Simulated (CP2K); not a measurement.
# GFN1-xTB run of C2H2FGaOS (SMILES O=[C]1C[S][Ga]1[F])

Aim: the energy change on altering one bond length of C2H2FGaOS at GFN1-xTB, from 2 runs. 

Program for the calculation: CP2K 2026.2.

### Step 1. The system as given

C2H2FGaOS has 8 atoms, charge 0, and is taken as a singlet. SMILES: `O=[C]1C[S][Ga]1[F]`. Geometry: a GFN2-xTB relaxation, a rough one for these elements and not checked as a minimum.

Bond lengths: O1–C2 1.175 Å, C2–C3 1.525 Å, C3–S4 1.800 Å, C2–Ga5 2.209 Å, S4–Ga5 2.358 Å, Ga5–F6 1.774 Å, C3–H7 1.092 Å, C3–H8 1.092 Å. Some angles: O1–C2–C3 129.2°, O1–C2–Ga5 138.3°, C3–C2–Ga5 92.5°, C2–C3–S4 111.9°, C3–S4–Ga5 81.2°, C2–Ga5–S4 74.3°, C2–Ga5–F6 150.2°, S4–Ga5–F6 135.5°, C2–C3–H7 108.0°, C2–C3–H8 107.9°.

### Step 2. The energy at GFN1-xTB

Input file job.inp:

```
&FORCE_EVAL
  METHOD Quickstep
  &DFT
    &QS
      METHOD XTB
      EPS_DEFAULT 1.0E-10
      &XTB
        GFN_TYPE TBLITE
        &TBLITE
          METHOD GFN1
        &END TBLITE
        CHECK_ATOMIC_CHARGES F
      &END XTB
    &END QS
    &POISSON
      PERIODIC NONE
      POISSON_SOLVER ANALYTIC
    &END POISSON
    &SCF
      SCF_GUESS ATOMIC
      EPS_SCF 1.0E-06
      MAX_SCF 150
      ADDED_MOS 2
      &DIAGONALIZATION
        ALGORITHM STANDARD
      &END DIAGONALIZATION
      &MIXING
        METHOD DIRECT_P_MIXING
        ALPHA 0.4
      &END MIXING
    &END SCF
    &PRINT
      &MOMENTS
        PERIODIC F
        REFERENCE COM
        MAX_MOMENT 1
      &END MOMENTS
      &MO ON
        ENERGIES T
        OCCUPATION_NUMBERS T
        NDIGITS 6
        &EACH
          QS_SCF 0
        &END EACH
        ADD_LAST NUMERIC
      &END MO
      &HIRSHFELD OFF
      &END HIRSHFELD
    &END PRINT
  &END DFT
  &SUBSYS
    &CELL
      ABC 14.9 16.9 15.5
      PERIODIC NONE
    &END CELL
    &COORD
      O      8.404815     8.121470     9.510955
      C      7.915145     8.044300     8.445715
      C      7.870855     6.856520     7.489855
      S      6.951715     7.235450     5.989045
      Ga     6.754755     9.322850     7.067145
      F      6.000525    10.880780     6.679815
      H      7.404365     6.019220     8.012365
      H      8.899475     6.587890     7.240725
    &END COORD
  &END SUBSYS
&END FORCE_EVAL
&GLOBAL
  PROJECT_NAME job
  RUN_TYPE ENERGY
  PRINT_LEVEL MEDIUM
&END GLOBAL
```

Launch:

```console
$ OMP_NUM_THREADS=1 cp2k.psmp -i job.inp > job.out 2>&1
```

The log of the run:

```text
CP2K| version string:                                       CP2K version 2026.2
[...]
 GLOBAL| Method name                                                        CP2K
[...]
 GLOBAL| Run type                                                         ENERGY
[...]
                             - Atoms:                                          8
[...]
                             - Spherical basis functions:                     38
[...]
 Number of electrons:                                                         32
[...]
  *** SCF run converged in    15 steps ***
[...]
  Fermi energy:                                                -0.33956877512187
[...]
 TB_DIPOLE| Moment [Debye]          0.52152881      -2.08786572      -0.56548796
 TB_DIPOLE| Derivative [a.u.]       0.00000000       0.00000000       0.00000000
[...]
 ENERGY| Total FORCE_EVAL ( QS ) energy [hartree]            -20.186256144474786
[...]
```

It took 0.26 s on 1 thread of Arm Neoverse V1, shared host.

### Step 3. The distorted shape

Input file job.inp:

```
&global
 project job
 run_type ENERGY
 print_level MEDIUM
&end global

&force_eval
 method QS
 &dft
  &qs
   method XTB
   eps_default 1.0E-10
   &xtb
    gfn_type TBLITE
    &tblite
     method GFN1
    &end tblite
    check_atomic_charges F
   &end xtb
  &end qs
  &poisson
   periodic NONE
   poisson_solver ANALYTIC
  &end poisson
  &scf
   scf_guess ATOMIC
   eps_scf 1.0E-06
   max_scf 150
   added_mos 2
   &diagonalization
    algorithm STANDARD
   &end diagonalization
   &mixing
    method DIRECT_P_MIXING
    alpha 0.4
   &end mixing
  &end scf
  &print
   &moments
    periodic F
    reference COM
    max_moment 1
   &end moments
   &mo ON
    energies T
    occupation_numbers T
    ndigits 6
    &each
     qs_scf 0
    &end each
    add_last NUMERIC
   &end mo
   &hirshfeld OFF
   &end hirshfeld
  &end print
 &end dft
 &subsys
  &cell
   abc 14.9 16.9 15.6
   periodic NONE
  &end cell
  &coord
   O      8.453771     8.129185     9.614205
   C      7.915145     8.044300     8.442465
   C      7.870855     6.856520     7.486605
   S      6.951715     7.235450     5.985795
   Ga     6.754755     9.322850     7.063895
   F      6.000525    10.880780     6.676565
   H      7.404365     6.019220     8.009115
   H      8.899475     6.587890     7.237475
  &end coord
 &end subsys
&end force_eval
```

Launch:

```console
$ OMP_NUM_THREADS=1 cp2k.psmp -i job.inp -o job.out
```

The log of the run:

```text
CP2K| version string:                                       CP2K version 2026.2
[...]
 GLOBAL| Method name                                                        CP2K
[...]
 GLOBAL| Run type                                                         ENERGY
[...]
                             - Atoms:                                          8
[...]
                             - Spherical basis functions:                     38
[...]
 Number of electrons:                                                         32
[...]
  *** SCF run converged in    15 steps ***
[...]
  Fermi energy:                                                -0.36636315751304
[...]
 TB_DIPOLE| Moment [Debye]          0.03219268      -2.03879745      -1.51733618
 TB_DIPOLE| Derivative [a.u.]       0.00000000       0.00000000       0.00000000
[...]
 ENERGY| Total FORCE_EVAL ( QS ) energy [hartree]            -20.170979137947260
[...]
```

It took 0.26 s on 1 thread of Arm Neoverse V1, shared host.

### Step 4. Summary of results

At GFN1-xTB:

| quantity | value |
| --- | --- |
| first shape: total energy | -20.18626 Eh |
| first shape: dipole moment (from atomic charges alone) | 2.23 D |
| first shape: HOMO energy | -11.30 eV |
| first shape: LUMO energy | -8.36 eV |
| first shape: HOMO–LUMO gap | 2.94 eV |
| distorted shape: total energy | -20.17098 Eh |
| distorted shape: dipole moment (from atomic charges alone) | 2.54 D |
| distorted shape: HOMO energy | -11.59 eV |
| distorted shape: LUMO energy | -9.09 eV |
| distorted shape: HOMO–LUMO gap | 2.49 eV |
| energy change with the O1–C2 bond stretched from 1.175 to 1.292 Å | 0.416 eV |

What this shows: With the O1–C2 bond stretched from 1.175 to 1.292 Å the energy rises by 0.42 eV (9.6 kcal/mol). The first shape isn't relaxed at this level, so the change isn't measured from a minimum. The dipole (first shape) comes from point charges on the atoms alone, without atomic dipoles, so it is partial. The dipole (distorted shape) comes from point charges on the atoms alone, without atomic dipoles, so it is partial.
